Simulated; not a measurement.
# TaNbZn2: one candidate of a structure search

The task: take a trial cell of TaNbZn2 to zero force and stress.

Program: an electronic-structure code. Level of theory: DFT PBE, scalar-relativistic, plane waves, PAW. These are calculated values, not measurements.

**1. The system as given**

Symmetry: P4/mmm, No. 123, tetragonal system. Conventional cell: a = 3.904 Å, b = 3.904 Å, c = 3.904 Å, α = 90.00°, β = 90.00°, γ = 90.00°. Around Ta (site symmetry 4/mmm) lie 4 Nb at 2.76 Å and 8 Zn at 2.76 Å. Nb (site symmetry 4/mmm) has 4 Ta at 2.76 Å and 8 Zn at 2.76 Å as nearest neighbours. Zn (site symmetry mmm) has 4 Ta at 2.76 Å and 4 Nb at 2.76 Å and 4 Zn at 2.76 Å as nearest neighbours.

Coordinates:

```
CELL_PARAMETERS angstrom
3.90387 0.00000 0.00000
0.00000 3.90387 0.00000
0.00000 0.00000 3.90387
ATOMIC_POSITIONS crystal
Ta 0.50000 0.50000 0.00000
Nb 0.00000 0.00000 0.00000
Zn 0.00000 0.50000 0.50000
Zn 0.50000 0.00000 0.50000
```

The cell is invented: species swapped into a database cell of ZnCu2Ni (P4/mmm, No. 123), with Ta on the Zn sites, Zn on the Cu sites and Nb on the Ni sites. The dimensions are guesses.

**2. Probe: one point on a coarse mesh**

Contents of input.yaml:

```yaml
crystal:
  lattice:
    - [3.90386633, 0.0, 0.0]
    - [0.0, 3.90386633, 0.0]
    - [0.0, 0.0, 3.90386633]
  atoms:
    - { symbol: Ta, position: [0.5, 0.5, 0.0] }
    - { symbol: Nb, position: [0.0, 0.0, 0.0] }
    - { symbol: Zn, position: [0.0, 0.5, 0.5] }
    - { symbol: Zn, position: [0.5, 0.0, 0.5] }
basis:
  ecutwfc: 420
kpoints:
  mp_grid: { grid: [4, 4, 4] }
hamiltonian:
  xc: pbe
scf:
  occupations: { method: gaussian, width: 0.1 }
  lower_state_search: "off"
output:
  forces: true
  stress: true
  eigenvalues: true
```

The run is started by

```sh
$ dft run input.yaml --threads 1 --pin off --max-ram 2560MiB --backend cpu --events-out ev --progress --plain --runs-dir out
```

The program printed (excerpt; [...] marks lines left out):

```text
Warning: RAYON_NUM_THREADS=1 ignored (pool sized by the plan → 1); use --threads N
[...]
Pseudopotentials: kind: paw
Pseudopotential: Ta, paw, valence charge 13, recommended cutoff 420 eV (normal), Ta.paw
Pseudopotential: Nb, paw, valence charge 13, recommended cutoff 420 eV (normal), Nb.paw
Pseudopotential: Zn, paw, valence charge 12, recommended cutoff 420 eV (normal), Zn.paw
Functional definition: PBE
[...]
Crystal: 4 atoms, lattice volume = 59.496 Å³
Basis set: ecut = 420 eV, 1189 PW (Γ), exchange–correlation on 54×54×54 points (8 copies of the dense FFT grid, shifted against one another)
Bands: 30, of which v1, the nominal top of the filled ones, is band 25 counted from 1 (24 counted from 0)
[...]
SCF converged after 6 iterations
Free energy (F): -21122.482576 eV
[...]
E sigma→0 (E₀):  -21122.473183 eV
Entropy (-TS):   -0.018785 eV (-4.696 meV/atom)
Fermi energy:    17.171569 eV
[...]
--- Forces (eV/Å), atoms counted from 1 ---
  atom   1  Ta     0.00000000     0.00000000     0.00000000
  atom   2  Nb     0.00000000    -0.00000000     0.00000000
  atom   3  Zn     0.00000000     0.00000000     0.00000000
  atom   4  Zn     0.00000000    -0.00000000     0.00000000
[...]
--- Stress (GPa, compression-positive) ---
       14.552513       0.000000       0.000000
        0.000000      14.552513       0.000000
        0.000000       0.000000      14.947435
  P = ⅓ Tr σ = 14.6842 GPa (146.842 kbar)
--- Band table (eV; the first three rows and the last of 18) ---
[...]
```

Run time: 1.7 s. Hardware: 1 thread of Arm Neoverse V2, shared host; peak memory 0.34 GiB.

Read-out: pressure 14.7 GPa, largest force 0.00 eV/Å, gap on this mesh none (metal). A cheap, loose relaxation comes first.

**3. A loose first relaxation**

Changes to input.yaml since step 2:

```diff
@@ -23 +23,6 @@
   eigenvalues: true
+relax:
+  adjacent_minimum: "off"
+  f_tol: 0.04
+  max_steps: 70
+  cell: { stress_tol: 0.4 }
```

The run is started by

```sh
$ dft run input.yaml --threads 1 --pin off --max-ram 2560MiB --backend cpu --events-out ev --progress --plain --runs-dir out
```

The program printed:

```text
Warning: RAYON_NUM_THREADS=1 ignored (pool sized by the plan → 1); use --threads N
Engine: dft, aarch64-unknown-linux-gnu
[... 5 set-up lines as earlier in the session ...]
  parameter kappa = 0.804
  parameter beta = 0.06672455060314922
  exchange = pbe_x(kappa = kappa, mu = beta*pi^2/3)
  correlation = pbe_c(beta = beta)
Crystal: 4 atoms, lattice volume = 59.496 Å³
Basis set: ecut = 420 eV, 1189 PW (Γ), exchange–correlation on 54×54×54 points (8 copies of the dense FFT grid, shifted against one another)
Bands: 30, of which v1, the nominal top of the filled ones, is band 25 counted from 1 (24 counted from 0)
Symmetry: 16 space group operations
Space group: P4/mmm (ITA 123), of the structure as read, at distance tolerance 3.9e-5 Å
k-points: 18 of 64
Non-local potential: Ta, projectors of the file, l = 0: 3, l = 1: 2, l = 2: 2, l = 3: 1
Non-local potential: Nb, projectors of the file, l = 0: 3, l = 1: 2, l = 2: 2, l = 3: 1
Non-local potential: Zn, projectors of the file, l = 0: 2, l = 1: 2, l = 2: 3, l = 3: 1
PAW form: soft (Blöchl's): semilocal exchange-correlation on the pseudo side does not see the compensation charge
PAW one-centre angular grid: Ta, 590 points (default); XC on 64 Gauss nodes
PAW one-centre angular grid: Nb, 590 points (default); XC on 64 Gauss nodes
PAW one-centre angular grid: Zn, 590 points (default); XC on 64 Gauss nodes
Initial density: superposition of atomic densities (neutral atoms: chi_scale 0, normalization atom), corrected by the library's trained network
Initial wavefunctions: pseudopotential atomic-orbital guess
Functional: x = pbe(κ = 0.804, μ = 0.2195149727645171), c = pbe(β = 0.06672455060314922)
SCF iter   1: F=—  HF=-21122.485304 eV  |F-HF|=—  |Δ(HF+E_count)|=         —  Δρ=3.75e-3  dr2=1.18e-2  ethr=1.77e-3  ⟨swp⟩=5.2  Hψ=2288  notcnv=0
preconditioner: auto → Kerker (q_TF=auto, 2.650 Å⁻¹)  [metal: Δε(μ)=0.023 eV  Ē_g=7.623 eV  σ=0.100 eV  W_gap=0.13  n_scr=18 (ndim 8)  ℏωp=28.1 eV  f_vac=0.000  D(μ)=3.61/eV (n_scr^D=32)]
SCF iter   2: F=—  HF=-21122.483862 eV  |F-HF|=—  |Δ(HF+E_count)|=   1.44e-3  Δρ=2.36e-3  dr2=5.11e-3  ethr=2.36e-5  ⟨swp⟩=1.1  Hψ=685  notcnv=0
SCF iter   3: F=—  HF=-21122.482725 eV  |F-HF|=—  |Δ(HF+E_count)|=   1.14e-3  Δρ=8.16e-4  dr2=3.48e-4  ethr=1.02e-5  ⟨swp⟩=2.2  Hψ=818  notcnv=0
SCF iter   4: F=—  HF=-21122.482569 eV  |F-HF|=—  |Δ(HF+E_count)|=   1.56e-4  Δρ=2.95e-4  dr2=5.00e-5  ethr=6.96e-7  ⟨swp⟩=2.0  Hψ=811  notcnv=0
SCF iter   5: F=—  HF=-21122.482576 eV  |F-HF|=—  |Δ(HF+E_count)|=   6.84e-6  Δρ=4.13e-5  dr2=7.39e-7  ethr=1.00e-7  ⟨swp⟩=2.2  Hψ=850  notcnv=0
SCF iter   6: F=-21122.482576 eV  HF=-21122.482576 eV  |F-HF|=1.38e-8  |Δ(HF+E_count)|=   5.28e-8  Δρ=1.03e-5  dr2=6.29e-8  ethr=2.00e-10  ⟨swp⟩=7.1  Hψ=2407  notcnv=0
SCF 1 converged in 6 iterations: F = -21122.482576 eV  dr2 = 6.29e-8
relax step   1: F+E_penalty+E_count = -21122.48257568 eV  Δ(F+E_penalty+E_count) = +0.000e0 eV  max|allowed force component| = 1.428e-28 eV/Å  Δτ_max = 0.0000 Å  P = +14.684 GPa  Ω = 59.496 Å³  (6 SCF iters, dr2 threshold 1.00e-7 eV, accepted)
Crystal: 4 atoms, lattice volume = 68.042 Å³
Basis set: ecut = 420 eV, 1357 PW (Γ), exchange–correlation on 54×54×54 points (8 copies of the dense FFT grid, shifted against one another)
Initial density: handed on by an earlier stage of this run
Initial wavefunctions: those handed on with the density
iter 1 solved again at ethr=7.79e-4 eV; its pass at ethr=3.10e-3 eV (dr2=3.89e-1 eV) is discarded
SCF iter   1: F=—  HF=-21122.709805 eV  |F-HF|=—  |Δ(HF+E_count)|=         —  Δρ=2.15e-2  dr2=3.90e-1  ethr=7.79e-4  ⟨swp⟩=1.0  Hψ=3090  notcnv=0
preconditioner: auto → Kerker (q_TF=auto, 2.592 Å⁻¹)  [metal: Δε(μ)=0.082 eV  Ē_g=7.424 eV  σ=0.100 eV  W_gap=0.41  n_scr=18 (ndim 8)  ℏωp=26.2 eV  f_vac=0.000  D(μ)=3.28/eV (n_scr^D=26)]
SCF iter   2: F=—  HF=-21122.641368 eV  |F-HF|=—  |Δ(HF+E_count)|=   6.84e-2  Δρ=6.46e-3  dr2=7.34e-2  ethr=7.79e-4  ⟨swp⟩=2.3  Hψ=919  notcnv=0
SCF iter   3: F=—  HF=-21122.621053 eV  |F-HF|=—  |Δ(HF+E_count)|=   2.03e-2  Δρ=4.97e-3  dr2=2.90e-2  ethr=1.47e-4  ⟨swp⟩=2.0  Hψ=871  notcnv=0  defer=1
SCF iter   4: F=—  HF=-21122.613941 eV  |F-HF|=—  |Δ(HF+E_count)|=   7.11e-3  Δρ=1.46e-3  dr2=1.02e-3  ethr=5.79e-5  ⟨swp⟩=2.0  Hψ=830  notcnv=0  defer=1
SCF iter   5: F=—  HF=-21122.614254 eV  |F-HF|=—  |Δ(HF+E_count)|=   3.13e-4  Δρ=3.00e-4  dr2=1.58e-4  ethr=2.03e-6  ⟨swp⟩=2.0  Hψ=987  notcnv=0  defer=1
SCF iter   6: F=—  HF=-21122.614296 eV  |F-HF|=—  |Δ(HF+E_count)|=   4.26e-5  Δρ=8.28e-5  dr2=6.84e-6  ethr=3.16e-7  ⟨swp⟩=2.5  Hψ=878  notcnv=0  defer=1
SCF iter   7: F=—  HF=-21122.614296 eV  |F-HF|=—  |Δ(HF+E_count)|=   5.61e-7  Δρ=2.65e-5  dr2=7.42e-7  ethr=1.37e-8  ⟨swp⟩=2.0  Hψ=845  notcnv=0  defer=1
SCF iter   8: F=-21122.614295 eV  HF=-21122.614295 eV  |F-HF|=1.11e-8  |Δ(HF+E_count)|=   2.22e-7  Δρ=4.56e-6  dr2=2.28e-8  ethr=8.00e-10  ⟨swp⟩=7.9  Hψ=2441  notcnv=0
SCF 2 converged in 8 iterations: F = -21122.614295 eV  dr2 = 2.28e-8
relax step   2: F+E_penalty+E_count = -21122.61429547 eV  Δ(F+E_penalty+E_count) = -1.317e-1 eV  max|allowed force component| = 1.972e-30 eV/Å  Δτ_max = 0.0000 Å  P = -7.122 GPa  Ω = 68.042 Å³  energy of the carried Pulay correction = -4.483e-3 eV  (8 SCF iters, dr2 threshold 4.00e-7 eV, accepted)
Crystal: 4 atoms, lattice volume = 65.010 Å³
Basis set: ecut = 420 eV, 1285 PW (Γ), exchange–correlation on 54×54×54 points (8 copies of the dense FFT grid, shifted against one another)
iter 1 solved again at ethr=7.23e-5 eV; its pass at ethr=3.10e-3 eV (dr2=3.61e-2 eV) is discarded
SCF iter   1: F=—  HF=-21122.704846 eV  |F-HF|=—  |Δ(HF+E_count)|=         —  Δρ=6.96e-3  dr2=3.70e-2  ethr=7.23e-5  ⟨swp⟩=1.2  Hψ=2903  notcnv=0
preconditioner: auto → Kerker (q_TF=auto, 2.611 Å⁻¹)  [metal: Δε(μ)=0.028 eV  Ē_g=7.089 eV  σ=0.100 eV  W_gap=0.16  n_scr=18 (ndim 8)  ℏωp=26.9 eV  f_vac=0.000  D(μ)=3.14/eV (n_scr^D=26)]
SCF iter   2: F=—  HF=-21122.698747 eV  |F-HF|=—  |Δ(HF+E_count)|=   6.10e-3  Δρ=2.09e-3  dr2=7.23e-3  ethr=7.23e-5  ⟨swp⟩=2.0  Hψ=752  notcnv=0
SCF iter   3: F=—  HF=-21122.696824 eV  |F-HF|=—  |Δ(HF+E_count)|=   1.92e-3  Δρ=1.72e-3  dr2=3.14e-3  ethr=1.45e-5  ⟨swp⟩=2.0  Hψ=813  notcnv=0
SCF iter   4: F=—  HF=-21122.696024 eV  |F-HF|=—  |Δ(HF+E_count)|=   8.00e-4  Δρ=4.12e-4  dr2=1.07e-4  ethr=6.29e-6  ⟨swp⟩=2.0  Hψ=822  notcnv=0
SCF iter   5: F=—  HF=-21122.696083 eV  |F-HF|=—  |Δ(HF+E_count)|=   5.94e-5  Δρ=1.26e-4  dr2=1.13e-5  ethr=2.13e-7  ⟨swp⟩=2.0  Hψ=909  notcnv=0
SCF iter   6: F=—  HF=-21122.696081 eV  |F-HF|=—  |Δ(HF+E_count)|=   1.77e-6  Δρ=4.20e-5  dr2=8.63e-7  ethr=2.27e-8  ⟨swp⟩=2.0  Hψ=843  notcnv=0
SCF iter   7: F=-21122.696081 eV  HF=-21122.696081 eV  |F-HF|=3.42e-8  |Δ(HF+E_count)|=   8.21e-8  Δρ=6.85e-6  dr2=5.40e-8  ethr=8.00e-10  ⟨swp⟩=6.7  Hψ=2480  notcnv=0
SCF 3 converged in 7 iterations: F = -21122.696081 eV  dr2 = 5.40e-8
relax step   3: F+E_penalty+E_count = -21122.69608108 eV  Δ(F+E_penalty+E_count) = -8.179e-2 eV  max|allowed force component| = 2.662e-30 eV/Å  Δτ_max = 0.0000 Å  P = -0.985 GPa  Ω = 65.010 Å³  energy of the carried Pulay correction = -2.959e-3 eV  (7 SCF iters, dr2 threshold 4.00e-7 eV, accepted)
Crystal: 4 atoms, lattice volume = 64.549 Å³
Basis set: ecut = 420 eV, 1261 PW (Γ), exchange–correlation on 54×54×54 points (8 copies of the dense FFT grid, shifted against one another)
iter 1 solved again at ethr=1.80e-6 eV; its pass at ethr=3.10e-3 eV (dr2=9.01e-4 eV) is discarded
SCF iter   1: F=—  HF=-21122.697915 eV  |F-HF|=—  |Δ(HF+E_count)|=         —  Δρ=1.09e-3  dr2=9.38e-4  ethr=1.80e-6  ⟨swp⟩=2.0  Hψ=2590  notcnv=0
preconditioner: auto → Kerker (q_TF=auto, 2.615 Å⁻¹)  [metal: Δε(μ)=0.046 eV  Ē_g=7.225 eV  σ=0.100 eV  W_gap=0.25  n_scr=18 (ndim 8)  ℏωp=26.9 eV  f_vac=0.000  D(μ)=3.25/eV (n_scr^D=26)]
SCF iter   2: F=—  HF=-21122.697753 eV  |F-HF|=—  |Δ(HF+E_count)|=   1.63e-4  Δρ=3.40e-4  dr2=1.95e-4  ethr=1.80e-6  ⟨swp⟩=2.0  Hψ=751  notcnv=0
SCF iter   3: F=—  HF=-21122.697732 eV  |F-HF|=—  |Δ(HF+E_count)|=   2.10e-5  Δρ=2.60e-4  dr2=7.52e-5  ethr=3.90e-7  ⟨swp⟩=2.0  Hψ=827  notcnv=0
SCF iter   4: F=—  HF=-21122.697712 eV  |F-HF|=—  |Δ(HF+E_count)|=   1.93e-5  Δρ=7.39e-5  dr2=3.17e-6  ethr=1.50e-7  ⟨swp⟩=2.0  Hψ=831  notcnv=0
iter 5 did not close the SCF: its close was put off for the readings that it lacked (scf_convergence_deferred on its scf_iter line)
SCF iter   5: F=-21122.697712 eV  HF=-21122.697713 eV  |F-HF|=1.06e-7  |Δ(HF+E_count)|=   3.30e-7  Δρ=1.25e-5  dr2=1.83e-7  ethr=6.35e-9  ⟨swp⟩=2.0  Hψ=844  notcnv=0
SCF iter   6: F=-21122.697713 eV  HF=-21122.697713 eV  |F-HF|=2.53e-9  |Δ(HF+E_count)|=   1.45e-8  Δρ=4.36e-6  dr2=1.05e-8  ethr=3.66e-10  ⟨swp⟩=3.0  Hψ=2136  notcnv=0
SCF 4 converged in 6 iterations: F = -21122.697713 eV  dr2 = 1.05e-8
relax step   4: F+E_penalty+E_count = -21122.69771253 eV  Δ(F+E_penalty+E_count) = -1.631e-3 eV  max|allowed force component| = 6.508e-30 eV/Å  Δτ_max = 0.0000 Å  P = +0.093 GPa  Ω = 64.549 Å³  energy of the carried Pulay correction = -2.720e-3 eV  (6 SCF iters, dr2 threshold 4.00e-7 eV, accepted)
Initial wavefunctions: pseudopotential atomic-orbital guess (no wavefunctions were taken with the density)
iter 1 solved again at ethr=2.40e-8 eV; its pass at ethr=3.10e-3 eV (dr2=1.20e-5 eV) is discarded
SCF iter   1: F=—  HF=-21122.700052 eV  |F-HF|=—  |Δ(HF+E_count)|=         —  Δρ=7.46e-4  dr2=9.65e-6  ethr=2.40e-8  ⟨swp⟩=3.1  Hψ=3576  notcnv=0
preconditioner: auto → Kerker (q_TF=auto, 2.615 Å⁻¹)  [metal: Δε(μ)=0.047 eV  Ē_g=7.246 eV  σ=0.100 eV  W_gap=0.25  n_scr=18 (ndim 8)  ℏωp=26.9 eV  f_vac=0.000  D(μ)=3.26/eV (n_scr^D=26)]
SCF iter   2: F=—  HF=-21122.700677 eV  |F-HF|=—  |Δ(HF+E_count)|=   6.24e-4  Δρ=3.96e-4  dr2=7.27e-6  ethr=1.93e-8  ⟨swp⟩=2.0  Hψ=737  notcnv=0
SCF iter   3: F=—  HF=-21122.700863 eV  |F-HF|=—  |Δ(HF+E_count)|=   1.86e-4  Δρ=1.18e-4  dr2=3.01e-7  ethr=1.45e-8  ⟨swp⟩=2.0  Hψ=725  notcnv=0
SCF iter   4: F=—  HF=-21122.700882 eV  |F-HF|=—  |Δ(HF+E_count)|=   1.90e-5  Δρ=9.16e-6  dr2=2.13e-8  ethr=6.02e-10  ⟨swp⟩=2.0  Hψ=822  notcnv=0
iter 5 did not close the SCF: its close was put off for the readings that it lacked (scf_convergence_deferred on its scf_iter line)
SCF iter   5: F=-21122.700882 eV  HF=-21122.700882 eV  |F-HF|=5.03e-9  |Δ(HF+E_count)|=   1.09e-7  Δρ=2.82e-6  dr2=1.21e-9  ethr=4.26e-11  ⟨swp⟩=2.0  Hψ=827  notcnv=0
SCF iter   6: F=-21122.700882 eV  HF=-21122.700882 eV  |F-HF|=1.09e-11  |Δ(HF+E_count)|=   5.21e-9  Δρ=2.59e-7  dr2=2.45e-11  ethr=2.43e-12  ⟨swp⟩=2.7  Hψ=1858  notcnv=0
SCF 5 converged in 6 iterations: F = -21122.700882 eV  dr2 = 2.45e-11
relax step   5: F+E_penalty+E_count = -21122.70088206 eV  Δ(F+E_penalty+E_count) = -3.170e-3 eV  max|allowed force component| = 5.325e-30 eV/Å  Δτ_max = 0.0000 Å  P = +0.119 GPa  Ω = 64.549 Å³  stress off target by 1.73e-1 GPa  SCF on the basis re-selected at this cell (its energy is not comparable with the rows above)  (6 SCF iters)
basis re-selected at this cell: Δ(F+E_penalty+E_count) = -3.170e-3 eV, ΔP = +0.027 GPa vs the last step (what re-selecting the basis moved, of the pressure what is left beyond the Pulay correction that the steps carried, after the strain that the cell walked since its last selection, with what the two solves' SCF thresholds leave and, on support functions, any second-order correction that the steps lacked; it is no measure of the basis error at this ecutwfc). This SCF's stress stands 1.73e-1 GPa from its target on what of the cell is left free (relax.cell.stress_tol is 4.00e-1 GPa) and its largest allowed force component is 5.32e-30 eV/Å (relax.f_tol is 4.00e-2 eV/Å): within both
SCF converged after 6 iterations
Free energy (F): -21122.700882 eV
Harris-Foulkes:  -21122.700882 eV  (|F-HF|=1.09e-11)
Internal energy: -21122.684602 eV  (E = F + TS)
E sigma→0 (E₀):  -21122.692742 eV
Entropy (-TS):   -0.016280 eV (-4.070 meV/atom)
Fermi energy:    15.567354 eV
--- Per-component energies (eV) ---
  E_band       = -41.603558
  E_kinetic    = 1023.172118
  E_local      = -4230.292401  (includes V_loc(G=0)·N_el)
  E_nonlocal   = 1349.117222
  E_hartree    = 1666.962433
  E_xc         = -671.305621
  E_vxc        = -524.741050  (∫ρ·V_xc dr)
  E_paw        = -15113.153115  (= ΣΔE_a)
  E_vpaw       = -992.783635  (= ΣTr[D̂ρ^β])
  E_aug_tail   = -0.000531  (compensation charges beyond the density's cutoff)
  E_ewald      = -5147.184708
  E_smearing   = -0.016280  (= −TS)
  E_closure    = -0.000000  (closes the sum)
  Σ components = -21122.700882   (vs F -21122.700882, Δ=0.00e0)
--- Forces (eV/Å), atoms counted from 1 ---
  atom   1  Ta     0.00000000     0.00000000     0.00000000
  atom   2  Nb     0.00000000     0.00000000     0.00000000
  atom   3  Zn     0.00000000     0.00000000     0.00000000
  atom   4  Zn     0.00000000     0.00000000     0.00000000
  max |Σ_I F_I| component: 4.18e-29 eV/Å
--- Stress (GPa, compression-positive) ---
        0.092823       0.000000       0.000000
        0.000000       0.092823       0.000000
        0.000000       0.000000       0.172851
  P = ⅓ Tr σ = 0.1195 GPa (1.195 kbar)
--- Band table (eV; the first three rows and the last of 18) ---
  k-point 0: bands = ["-52.3311", "-39.1468", "-18.9588", "-18.8312", "-18.8312", "-15.3374", "-15.1536", "-15.1536", "6.4835", "7.8545", "7.9644", "8.0205", "8.0669", "8.0669", "8.2340", "8.5733", "8.5733", "8.7708", "9.0125", "11.7416", "13.1906", "13.3243", "15.5271", "15.5271", "16.1903", "16.3585", "16.3585", "16.4854", "18.5631", "18.5631"]
  k-point 1: bands = ["-52.3309", "-39.1462", "-18.9717", "-18.8306", "-18.8306", "-15.3556", "-15.1529", "-15.1529", "7.1740", "7.9582", "7.9962", "8.1654", "8.1767", "8.1767", "8.4468", "8.5997", "8.5997", "8.7736", "9.0126", "11.6712", "11.9875", "13.2786", "13.6246", "13.6246", "15.9927", "16.8818", "18.0222", "18.0222", "18.8881", "19.2170"]
  k-point 2: bands = ["-52.3308", "-39.1455", "-18.9845", "-18.8300", "-18.8300", "-15.3737", "-15.1522", "-15.1522", "7.9282", "8.0287", "8.0603", "8.3036", "8.3036", "8.6268", "8.6268", "8.6909", "8.7763", "9.0128", "9.2991", "9.7011", "11.5755", "12.7580", "12.7580", "13.2320", "15.7806", "17.6177", "17.6177", "17.7064", "18.1094", "20.2818"]
  k-point 17: bands = ["-52.3297", "-39.1438", "-18.9745", "-18.8751", "-18.8751", "-15.3673", "-15.1516", "-15.1516", "7.9154", "7.9736", "7.9736", "8.0361", "8.4935", "8.4935", "8.5412", "8.5412", "8.5986", "8.6103", "10.8804", "10.8804", "13.3527", "13.7516", "13.9341", "14.0383", "15.4444", "15.4444", "17.2819", "17.5409", "17.6339", "17.7073"]
--- Relaxed structure (4 steps of the walk, 4 accepted, 1 SCFs on fresh bases) ---
  F+E_penalty+E_count = -21122.70088206 eV   max|allowed force component| = 5.325e-30 eV/Å   (the final SCF, on the basis selected at the relaxed cell)
  cell:  # Å, volume = 64.5490 Å³
    - [3.998335741936865, -2.311115933264683e-33, 0.0]
    - [-2.311115933264683e-33, 3.998335741936865, 0.0]
    - [0.0, 0.0, 4.037669431900769]
  atoms:
    - { symbol: Ta, position: [0.5, 0.5, 0.0] }
    - { symbol: Nb, position: [-6.31452382034403e-33, 2.228216199217284e-37, 0.0] }
    - { symbol: Zn, position: [2.5293264964087847e-36, 0.5, 0.49999999999999994] }
    - { symbol: Zn, position: [0.5, 4.155322101242875e-37, 0.49999999999999994] }
```

Run time: 10 s. Hardware: 1 thread of Arm Neoverse V2, shared host; peak memory 0.36 GiB.

Step by step:

| step | energy from step 1 (eV/cell) | largest force component (eV/Å) | pressure (GPa) | volume (Å³) |
| --- | --- | --- | --- | --- |
| 1 | 0.0000 | 0.0000 | 14.68 | 59.50 |
| 2 | -0.1317 | 0.0000 | -7.12 | 68.04 |
| 3 | -0.2135 | 0.0000 | -0.98 | 65.01 |
| 4 | -0.2151 | 0.0000 | 0.09 | 64.55 |
| 5 | -0.2183 | 0.0000 | 0.12 | 64.55 |

Step 1 is the start. Step 5 repeats the geometry before it on a plane-wave basis chosen anew for that cell, so its energy need not be comparable with the rows above.

|  | before | after | change |
| --- | --- | --- | --- |
| a (Å) | 3.904 | 3.998 | +2.4 % |
| b (Å) | 3.904 | 3.998 | +2.4 % |
| c (Å) | 3.904 | 4.038 | +3.4 % |
| volume (Å³/atom) | 14.87 | 16.14 | +8.5 % |
| shortest distance (Å) | 2.760 | 2.827 | +2.4 % |
| space group (0.01 Å) | P4/mmm | P4/mmm | same |

The run keeps the 16 symmetry operations of the start, so it could not have lowered the symmetry.

**4. Spin check on a coarse mesh**

Contents of input.yaml:

```yaml
crystal:
  lattice:
    - [3.9983357419, 0.0, 0.0]
    - [0.0, 3.9983357419, 0.0]
    - [0.0, 0.0, 4.0376694319]
  atoms:
    - { symbol: Ta, position: [0.5, 0.5, 0.0] }
    - { symbol: Nb, position: [0.0, 0.0, 0.0], spin: 1.0 }
    - { symbol: Zn, position: [0.0, 0.5, 0.5] }
    - { symbol: Zn, position: [0.5, 0.0, 0.5] }
basis:
  ecutwfc: 420
kpoints:
  mp_grid: { grid: [4, 4, 4] }
hamiltonian:
  xc: pbe
scf:
  occupations: { method: gaussian, width: 0.1 }
  lower_state_search: "off"
output:
  forces: true
  stress: true
  eigenvalues: true
  populations: true
magnetization:
  spin_polarized: true
```

The run is started by

```sh
$ dft run input.yaml --threads 1 --pin off --max-ram 2560MiB --backend cpu --events-out ev --progress --plain --runs-dir out
```

The program printed (excerpt; [...] marks lines left out):

```text
[...]
SCF converged after 17 iterations
Magnetization: 0.0000 μB (25.0000 up, 25.0000 down)
Absolute magnetization: 0.0000 μB (∫|ρ↑−ρ↓|, with the PAW one-centre terms)
Spin contamination: 0.0000 ħ² per cell (⟨S²⟩ above its minimum at these occupations)
[...]
        0.092810       0.000000       0.000000
        0.000000       0.092810       0.000000
        0.000000       0.000000       0.172851
  P = ⅓ Tr σ = 0.1195 GPa (1.195 kbar)
--- Band table (eV; the first three rows and the last of 36) ---
[...]
--- Löwdin populations: 4 sites ---
  site symbol       q [e]    m [muB]
     0     Ta     13.3759     0.0000
     1     Nb     13.7473    -0.0000
     2     Zn     10.9425    -0.0000
     3     Zn     10.9425    -0.0000
  spilling = 0.019838 (of n_electrons = 50.000000)
```

It took 7.7 s on 1 thread of Arm Neoverse V2, shared host; peak memory 0.37 GiB.

Site by site:

```
atom  Löwdin electrons
 Ta1             13.38
 Nb2             13.75
 Zn3             10.94
 Zn4             10.94
```

The Löwdin counts miss 0.99 of the 50 electrons, which the atomic orbitals do not span, so they are no charges.

The same cell is solved with trial moments on Nb. The largest site moment that stays is 0.00 μB and the cell's total 0.00 μB. The workflow keeps spin only above 0.25 μB on a site, so the next run goes without spin.

(Continued in part 2 of 2.)
